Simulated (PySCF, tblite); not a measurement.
# C₂H₄B₂O: infrared bands, NMR shifts, spin-spin couplings, electronic excitations, core binding energies and K edges in gas and solvents, part 2 of 3

tblite 0.8.0 and PySCF 2.14.0. Atoms count from 0.

### Step 7. Ultraviolet spectrum: wB97X-D/def2-SVPD

Job settings and geometry (Å):

```
{"job": {"kind": "uv", "xc": "wB97X-D", "basis": "def2-SVPD", "ip": true, "dynamic": true}, "charge": 0, "multiplicity": 1}
B     -1.648360    -0.136340     0.581737
O     -0.552874     0.562643     0.284701
B      0.570671     1.218759    -0.024599
C      1.863681     0.446052    -0.295612
C      2.913745    -0.131924    -0.508301
H     -1.880044    -0.379150     1.744024
H     -2.370550    -0.493482    -0.320862
H      0.538780     2.425470    -0.080112
H      3.839289    -0.645908    -0.698993
```

With the program's defaults for keys left out, this is: TDDFT wB97X-D/def2-SVPD, vertical, gas phase, core orbitals frozen in the response.

What it wrote:

```text
coarse grid: 7912 points
cycle   1  E = -203.2110001231  dE =  5.389e-01  |g| = 6.084e-01  |ddm| = 6.738e+00
cycle   2  E = -203.1890456212  dE =  2.195e-02  |g| = 7.507e-01  |ddm| = 1.512e+00
cycle   3  E = -203.2904559026  dE = -1.014e-01  |g| = 6.175e-02  |ddm| = 6.398e-01
cycle   4  E = -203.2913795528  dE = -9.237e-04  |g| = 2.890e-02  |ddm| = 2.505e-01
cycle   5  E = -203.2915841383  dE = -2.046e-04  |g| = 1.262e-02  |ddm| = 7.764e-02
cycle   6  E = -203.2916232036  dE = -3.907e-05  |g| = 2.250e-03  |ddm| = 1.879e-02
cycle   7  E = -203.2916250930  dE = -1.889e-06  |g| = 3.769e-04  |ddm| = 1.066e-02
final grid: 77528 points
cycle   8  E = -203.3291919384  dE = -7.377e-05  |g| = 3.150e-03  |ddm| = 1.086e-01
cycle   9  E = -203.3291930834  dE = -1.145e-06  |g| = 2.408e-03  |ddm| = 1.618e-02
cycle  10  E = -203.3291940431  dE = -9.598e-07  |g| = 8.247e-04  |ddm| = 2.873e-03
cycle  11  E = -203.3291941760  dE = -1.329e-07  |g| = 1.316e-04  |ddm| = 1.445e-03
cycle  12  E = -203.3291941804  dE = -4.395e-09  |g| = 9.127e-05  |ddm| = 4.316e-04
cycle  13  E = -203.3291941827  dE = -2.302e-09  |g| = 1.861e-05  |ddm| = 1.305e-04
cycle  14  E = -203.3291941829  dE = -2.328e-10  |g| = 5.316e-06  |ddm| = 5.389e-05
converged SCF energy = -203.3291941829

Static polarisability (au): isotropic 57.112, principal 41.773 50.017 79.547

Singlet excitations
state   eV       nm        f      main configurations
  1   5.0063    247.7   0.00039   H->L 0.96
  2   5.8557    211.7   0.09907   H-1->L 0.66, H->L+3 0.13, H-2->L 0.10
  3   6.1645    201.1   0.00012   H-1->L+1 0.54, H-2->L+1 0.41
  4   6.5781    188.5   0.00503   H-3->L 0.93
  5   6.8367    181.4   0.00010   H-1->L+3 0.43, H-1->L+2 0.19, H-2->L+3 0.12
  6   7.2881    170.1   0.24699   H-2->L 0.68, H-1->L 0.22
  7   7.9473    156.0   0.04574   H->L+1 0.86, H->L+2 0.08
  8   8.1688    151.8   0.05457   H->L+2 0.55, H->L+4 0.17
  9   8.2224    150.8   0.06169   H-1->L+2 0.44, H-2->L+1 0.25, H-1->L+1 0.16
 10   8.3515    148.5   0.48867   H-3->L+1 0.68, H->L+3 0.09

Triplet excitations (Tamm-Dancoff, eV): 4.4940 4.6930 5.6249 5.6966
Vertical ionisation energy (delta-SCF) = 10.6680 eV
```

Wall time 1.8 min (1 thread of Arm Neoverse N1, shared host); peak memory 0.63 GiB.

Frontier orbitals and where they lie:

| orbital | eV | atoms |
| --- | --- | --- |
| HOMO−3 | -11.61 | O1 36 %, B2 24 %, H7 19 % |
| HOMO−2 | -11.12 | B0 22 %, C3 17 %, C4 14 % |
| HOMO−1 | -10.27 | C3 28 %, C4 28 %, O1 14 % |
| HOMO | -10.25 | C4 43 %, C3 41 %, B2 7 % |
| LUMO | 0.25 | B2 30 %, C4 22 %, C3 21 % |
| LUMO+1 | 1.09 | B0 46 %, O1 26 %, H6 11 % |
| LUMO+2 | 1.82 | B2 40 %, B0 28 %, C4 13 % |

With each of the 10 states as a Gaussian band of 0.4 eV half-width at 1/e, the curve within the window shown has maxima at 211 nm (ε 4,000), 170 nm (ε 10,000), 149 nm (ε 25,000) L/(mol cm). Beyond the last state computed it falls off for lack of states. The curve at chosen wavelengths:

nm, ε (L/mol/cm) and a bar:
```
      143      12663 ###############
      149      24728 ##############################
      154      16622 ####################
      160       7346 #########
      165       8527 ##########
      171       9960 ############
      176       6713 ########
      182       2436 ###
      187        921 #
      193        834 #
      198       1625 ##
      204       3069 ####
      209       3915 #####
      215       3786 #####
      220       2902 ####
      226       1653 ##
      231        871 #
      237        345 
      242        147 
      248         54 
      253         27 
      259         14 
      264          9 
      270          5 
      275          3 
      281          2
```

Further results of this job:

| property | computed |
| --- | --- |
| dipole moment (D) | 0.74 |
| polarisability (Å³) | 8.46 |
| HOMO–LUMO gap (eV) | 10.51 |
| −ε(HOMO) (eV) | 10.25 |
| C6 with itself (au) | 1166 |

### Step 8. NMR shieldings: KT3/pcSseg-2

The job, as its differences from that of step 7:

```diff
@@ -1,2 +1,2 @@
-{"job": {"kind": "uv", "xc": "wB97X-D", "basis": "def2-SVPD", "ip": true, "dynamic": true}, "charge": 0, "multiplicity": 1}
+{"job": {"kind": "nmr", "xc": "KT3", "basis": "pcSseg-2", "pop": false}, "charge": 0, "multiplicity": 1}
 B     -1.648360    -0.136340     0.581737
```

With the program's defaults for keys left out, this is: GIAO KT3/pcSseg-2 NMR shielding, non-relativistic, gas phase.

What it wrote:

```text
coarse grid: 7912 points
cycle   1  E = -206.6791214271  dE =  4.468e-01  |g| = 8.181e-01  |ddm| = 3.253e+00
cycle   2  E = -205.9535792272  dE =  7.255e-01  |g| = 1.954e+00  |ddm| = 1.409e+00
cycle   3  E = -206.7770600356  dE = -8.235e-01  |g| = 3.564e-01  |ddm| = 1.102e+00
cycle   4  E = -206.8001010956  dE = -2.304e-02  |g| = 2.135e-01  |ddm| = 3.714e-01
cycle   5  E = -206.8083343156  dE = -8.233e-03  |g| = 1.320e-01  |ddm| = 1.923e-01
cycle   6  E = -206.8128055653  dE = -4.471e-03  |g| = 1.386e-02  |ddm| = 9.433e-02
cycle   7  E = -206.8128578566  dE = -5.229e-05  |g| = 3.030e-03  |ddm| = 1.987e-02
cycle   8  E = -206.8128608111  dE = -2.954e-06  |g| = 5.322e-04  |ddm| = 4.309e-03
final grid: 77528 points
cycle   9  E = -206.8328693149  dE = -2.824e-04  |g| = 8.851e-03  |ddm| = 3.638e-01
cycle  10  E = -206.8328175042  dE =  5.181e-05  |g| = 1.880e-02  |ddm| = 1.310e-02
cycle  11  E = -206.8328828355  dE = -6.533e-05  |g| = 1.806e-03  |ddm| = 8.910e-03
cycle  12  E = -206.8328831353  dE = -2.997e-07  |g| = 1.406e-03  |ddm| = 2.397e-03
cycle  13  E = -206.8328835513  dE = -4.160e-07  |g| = 6.251e-04  |ddm| = 1.147e-03
cycle  14  E = -206.8328836633  dE = -1.120e-07  |g| = 8.694e-05  |ddm| = 5.001e-04
cycle  15  E = -206.8328836658  dE = -2.501e-09  |g| = 1.435e-05  |ddm| = 1.208e-04
cycle  16  E = -206.8328836658  dE = -6.384e-11  |g| = 1.436e-06  |ddm| = 2.822e-05
converged SCF energy = -206.8328836658

GIAO shielding tensors (ppm)
atom      isotropic    diamagn.    paramagn.     s11        s22        s33       span
  0 B       59.770     196.082    -136.312     18.014     59.230    102.067     84.053
  1 O        1.115     395.834    -394.719   -119.620     56.067     66.897    186.517
  2 B       73.229     195.945    -122.716     44.161     70.305    105.220     61.059
  3 C       95.799     267.127    -171.328     -0.528      4.690    283.235    283.763
  4 C       87.249     268.430    -181.181     16.413     34.098    211.237    194.824
  5 H       26.044      28.866      -2.821     25.501     26.019     26.614      1.113
  6 H       26.040      29.594      -3.555     25.498     26.023     26.598      1.100
  7 H       26.451      25.173       1.278     24.472     25.932     28.947      4.475
  8 H       28.349      30.980      -2.631     24.506     24.706     35.835     11.329
```

Run time: 42 s. Hardware: 1 thread of Arm Neoverse N1, shared host; peak memory 0.69 GiB.

Key values: δ C4 94.1, C3 85.5, B0 38.9, B2 25.4, H5 5.31, H7 4.90 ppm (means over like atoms).

### Step 9. Core holes by ΔSCF: SCAN, X2C

The job, as its differences from that of step 8:

```diff
@@ -1,2 +1,2 @@
-{"job": {"kind": "nmr", "xc": "KT3", "basis": "pcSseg-2", "pop": false}, "charge": 0, "multiplicity": 1}
+{"job": {"kind": "xps"}, "charge": 0, "multiplicity": 1}
 B     -1.648360    -0.136340     0.581737
```

With the program's defaults for keys left out, this is: delta-SCF UKS SCAN, pcX-2 on the ionised atom, pcseg-1 elsewhere, spin-free X2C.

What it wrote:

```text
ground state, core basis on atom 0 (B), 121 functions
  cycle   1  E = -203.42130971  |g| = 6.24e-01
  cycle   2  E = -203.15053626  |g| = 1.30e+00
  cycle   3  E = -203.48692428  |g| = 2.52e-01
  cycle   4  E = -203.50208040  |g| = 9.67e-02
  cycle   5  E = -203.50364186  |g| = 6.40e-02
  cycle   6  E = -203.50472733  |g| = 5.65e-03
  cycle   7  E = -203.50473575  |g| = 1.52e-03
  cycle   8  E = -203.50473775  |g| = 3.99e-04
  E(ground) = -203.51336671 Eh
hole in B 1s of atom 0
  cycle   1  E = -195.85357711  |g| = 1.15e+00
  cycle   2  E = -193.88832066  |g| = 1.82e+00
  cycle   3  E = -195.89574682  |g| = 7.38e-01
  cycle   4  E = -196.17834154  |g| = 3.87e-01
  cycle   5  E = -196.19112752  |g| = 3.55e-01
  cycle   6  E = -196.24870460  |g| = 9.64e-02
  cycle   7  E = -196.25353461  |g| = 3.21e-02
  cycle   8  E = -196.25405884  |g| = 1.22e-02
  cycle   9  E = -196.25419292  |g| = 5.39e-03
  cycle  10  E = -196.25422917  |g| = 4.64e-03
  cycle  11  E = -196.25426560  |g| = 3.04e-03
  cycle  12  E = -196.25429255  |g| = 1.54e-03
  cycle  13  E = -196.25429511  |g| = 4.40e-04
  E(ion) = -196.26304513 Eh   <S^2> = 0.8393   hole on atom = 1.000   binding energy = 197.291 eV
ground state, core basis on atom 1 (O), 121 functions
  cycle   1  E = -203.54058472  |g| = 1.18e-01
  cycle   2  E = -203.53606368  |g| = 1.75e-01
  cycle   3  E = -203.54115554  |g| = 4.90e-02
  cycle   4  E = -203.54131124  |g| = 3.45e-02
  cycle   5  E = -203.54164063  |g| = 1.25e-03
  cycle   6  E = -203.54164172  |g| = 3.48e-04
  E(ground) = -203.54566831 Eh
hole in O 1s of atom 1
  cycle   1  E = -182.89092281  |g| = 2.23e+00
  cycle   2  E = -182.13077160  |g| = 2.29e+00
  cycle   3  E = -183.38237507  |g| = 7.72e-01
  cycle   4  E = -183.39095307  |g| = 7.11e-01
  cycle   5  E = -183.70353168  |g| = 1.49e-01
  cycle   6  E = -183.71468841  |g| = 5.37e-02
  cycle   7  E = -183.71649952  |g| = 8.89e-03
  cycle   8  E = -183.71655049  |g| = 2.03e-03
  cycle   9  E = -183.71655361  |g| = 9.19e-04
  cycle  10  E = -183.71655342  |g| = 3.52e-04
  E(ion) = -183.72181555 Eh   <S^2> = 0.7618   hole on atom = 1.000   binding energy = 539.435 eV
ground state, core basis on atom 2 (B), 121 functions
  cycle   1  E = -203.50221844  |g| = 1.32e-01
  cycle   2  E = -203.49334856  |g| = 2.50e-01
  cycle   3  E = -203.50501418  |g| = 1.52e-02
  cycle   4  E = -203.50505035  |g| = 8.37e-03
  cycle   5  E = -203.50506707  |g| = 2.16e-03
  cycle   6  E = -203.50506858  |g| = 1.31e-03
  cycle   7  E = -203.50507074  |g| = 1.28e-04
  E(ground) = -203.51404965 Eh
hole in B 1s of atom 2
  cycle   1  E = -195.84291906  |g| = 1.17e+00
  cycle   2  E = -193.98321919  |g| = 1.98e+00
  cycle   3  E = -195.99997874  |g| = 6.42e-01
  cycle   4  E = -196.13287819  |g| = 4.40e-01
  cycle   5  E = -196.17713144  |g| = 3.28e-01
  cycle   6  E = -196.25006759  |g| = 7.89e-02
  cycle   7  E = -196.25267269  |g| = 3.75e-02
  cycle   8  E = -196.25337112  |g| = 9.13e-03
  cycle   9  E = -196.25343687  |g| = 8.80e-03
  cycle  10  E = -196.25350785  |g| = 3.07e-03
  cycle  11  E = -196.25352749  |g| = 9.53e-04
  cycle  12  E = -196.25352899  |g| = 3.93e-04
  E(ion) = -196.26275297 Eh   <S^2> = 0.8297   hole on atom = 1.000   binding energy = 197.318 eV
ground state, core basis on atom 3 (C), 121 functions
  cycle   1  E = -203.51444415  |g| = 5.85e-02
  cycle   2  E = -203.51380180  |g| = 5.25e-02
  cycle   3  E = -203.51344288  |g| = 6.33e-02
  cycle   4  E = -203.51453305  |g| = 4.19e-03
  cycle   5  E = -203.51453775  |g| = 9.20e-04
  cycle   6  E = -203.51453702  |g| = 1.34e-04
  E(ground) = -203.52253542 Eh
hole in C 1s of atom 3
  cycle   1  E = -192.27007070  |g| = 1.50e+00
  cycle   2  E = -190.28967897  |g| = 2.13e+00
  cycle   3  E = -192.64502335  |g| = 5.20e-01
  cycle   4  E = -192.75918465  |g| = 4.04e-01
  cycle   5  E = -192.81416905  |g| = 2.18e-01
  cycle   6  E = -192.83511518  |g| = 5.12e-02
  cycle   7  E = -192.83672161  |g| = 2.12e-02
  cycle   8  E = -192.83709452  |g| = 1.62e-02
  cycle   9  E = -192.83740260  |g| = 8.17e-03
  cycle  10  E = -192.83760202  |g| = 4.55e-03
  cycle  11  E = -192.83764299  |g| = 1.68e-03
  cycle  12  E = -192.83764733  |g| = 6.39e-04
  cycle  13  E = -192.83764763  |g| = 1.98e-04
  E(ion) = -192.84403162 Eh   <S^2> = 0.8676   hole on atom = 1.000   binding energy = 290.577 eV
ground state, core basis on atom 4 (C), 121 functions
  cycle   1  E = -203.51401634  |g| = 6.41e-02
  cycle   2  E = -203.51195728  |g| = 9.34e-02
  cycle   3  E = -203.51359971  |g| = 4.99e-02
  cycle   4  E = -203.51427045  |g| = 8.61e-03
  cycle   5  E = -203.51428849  |g| = 1.94e-03
  cycle   6  E = -203.51428803  |g| = 3.82e-04
  E(ground) = -203.52207347 Eh
hole in C 1s of atom 4
  cycle   1  E = -192.24973219  |g| = 1.50e+00
  cycle   2  E = -190.01509906  |g| = 2.20e+00
  cycle   3  E = -192.62287797  |g| = 5.45e-01
  cycle   4  E = -192.70344380  |g| = 5.16e-01
  cycle   5  E = -192.80414177  |g| = 2.32e-01
  cycle   6  E = -192.82724639  |g| = 2.20e-02
  cycle   7  E = -192.82779015  |g| = 1.38e-02
  cycle   8  E = -192.82805713  |g| = 9.02e-03
  cycle   9  E = -192.82822528  |g| = 6.78e-03
  cycle  10  E = -192.82831082  |g| = 5.62e-03
  cycle  11  E = -192.82833320  |g| = 1.85e-03
  cycle  12  E = -192.82833649  |g| = 4.88e-04
  E(ion) = -192.83517367 Eh   <S^2> = 0.8599   hole on atom = 1.000   binding energy = 290.805 eV
```

Run time: 33 s. Hardware: 1 thread of Arm Neoverse N1, shared host; peak memory 0.49 GiB.

The holes in one table. −ε is the ground-state orbital energy:

| hole | stands for | environment | ΔSCF (eV) | −ε (eV) | ⟨S²⟩ |
| --- | --- | --- | --- | --- | --- |
| B1s on B0 | B0 | boron bonded to O, 2 H | 197.29 | 181.3 | 0.839 |
| O1s on O1 | O1 | oxygen bonded to 2 B | 539.43 | 517.9 | 0.762 |
| B1s on B2 | B2 | boron bonded to C, O, H | 197.32 | 181.6 | 0.830 |
| C1s on C3 | C3 | alkyne carbon | 290.58 (doubtful) | 273.6 | 0.868 |
| C1s on C4 | C4 | terminal alkyne carbon | 290.81 (doubtful) | 274.1 | 0.860 |

Doubtful: the ion did not converge, its hole moved, or its ⟨S²⟩ is well above 0.75.

### Step 10. Shielding tensors: PBE0/pcSseg-1 in acetone

The job, as its differences from that of step 9:

```diff
@@ -1,2 +1,2 @@
-{"job": {"kind": "xps"}, "charge": 0, "multiplicity": 1}
+{"job": {"kind": "nmr", "xc": "PBE0", "basis": "pcSseg-1", "solvent": "acetone", "pop": true}, "charge": 0, "multiplicity": 1}
 B     -1.648360    -0.136340     0.581737
```

Level: GIAO PBE0/pcSseg-1 NMR shielding, non-relativistic, IEF-PCM acetone.

What it wrote:

```text
coarse grid: 7912 points
cycle   1  E = -203.1598729797  dE =  4.788e-01  |g| = 6.008e-01  |ddm| = 2.606e+00
cycle   2  E = -203.0421134090  dE =  1.178e-01  |g| = 9.960e-01  |ddm| = 8.931e-01
cycle   3  E = -203.2269242054  dE = -1.848e-01  |g| = 1.154e-01  |ddm| = 5.786e-01
cycle   4  E = -203.2297679568  dE = -2.844e-03  |g| = 3.478e-02  |ddm| = 1.054e-01
cycle   5  E = -203.2299636953  dE = -1.957e-04  |g| = 2.292e-02  |ddm| = 3.632e-02
cycle   6  E = -203.2300951926  dE = -1.315e-04  |g| = 2.326e-03  |ddm| = 1.475e-02
cycle   7  E = -203.2300965248  dE = -1.332e-06  |g| = 3.469e-04  |ddm| = 1.984e-03
final grid: 77528 points
cycle   8  E = -203.2697702506  dE = -2.662e-05  |g| = 6.742e-03  |ddm| = 2.029e-02
cycle   9  E = -203.2697582930  dE =  1.196e-05  |g| = 1.085e-02  |ddm| = 9.409e-03
cycle  10  E = -203.2697791750  dE = -2.088e-05  |g| = 8.359e-04  |ddm| = 5.772e-03
cycle  11  E = -203.2697793433  dE = -1.683e-07  |g| = 2.411e-04  |ddm| = 8.106e-04
cycle  12  E = -203.2697793536  dE = -1.028e-08  |g| = 1.284e-04  |ddm| = 2.107e-04
cycle  13  E = -203.2697793573  dE = -3.730e-09  |g| = 3.148e-05  |ddm| = 9.391e-05
cycle  14  E = -203.2697793576  dE = -2.801e-10  |g| = 3.841e-06  |ddm| = 2.792e-05
converged SCF energy = -203.2697793576

GIAO shielding tensors (ppm)
atom      isotropic    diamagn.    paramagn.     s11        s22        s33       span
  0 B       57.691     195.904    -138.213     10.385     56.165    106.522     96.137
  1 O        3.004     391.112    -388.108   -132.498     66.769     74.741    207.239
  2 B       70.820     195.915    -125.095     36.584     66.295    109.582     72.998
  3 C       93.106     257.026    -163.921     -8.817     -2.458    290.591    299.409
  4 C       75.509     260.992    -185.483     -1.681     16.793    211.414    213.094
  5 H       25.823      29.076      -3.254     25.388     25.792     26.288      0.900
  6 H       25.817      29.430      -3.612     25.385     25.796     26.271      0.886
  7 H       26.238      26.968      -0.731     24.274     25.707     28.732      4.458
  8 H       27.692      31.586      -3.893     23.766     23.903     35.408     11.642
```

It took 13 s on 1 thread of Arm Neoverse N1, shared host; peak memory 0.63 GiB.

This run: δ C4 109.9, C3 92.3, B0 43.6, B2 30.5, H5 5.42, H7 5.00 ppm (means over like atoms).

(Part 2 of 3 ends here.)
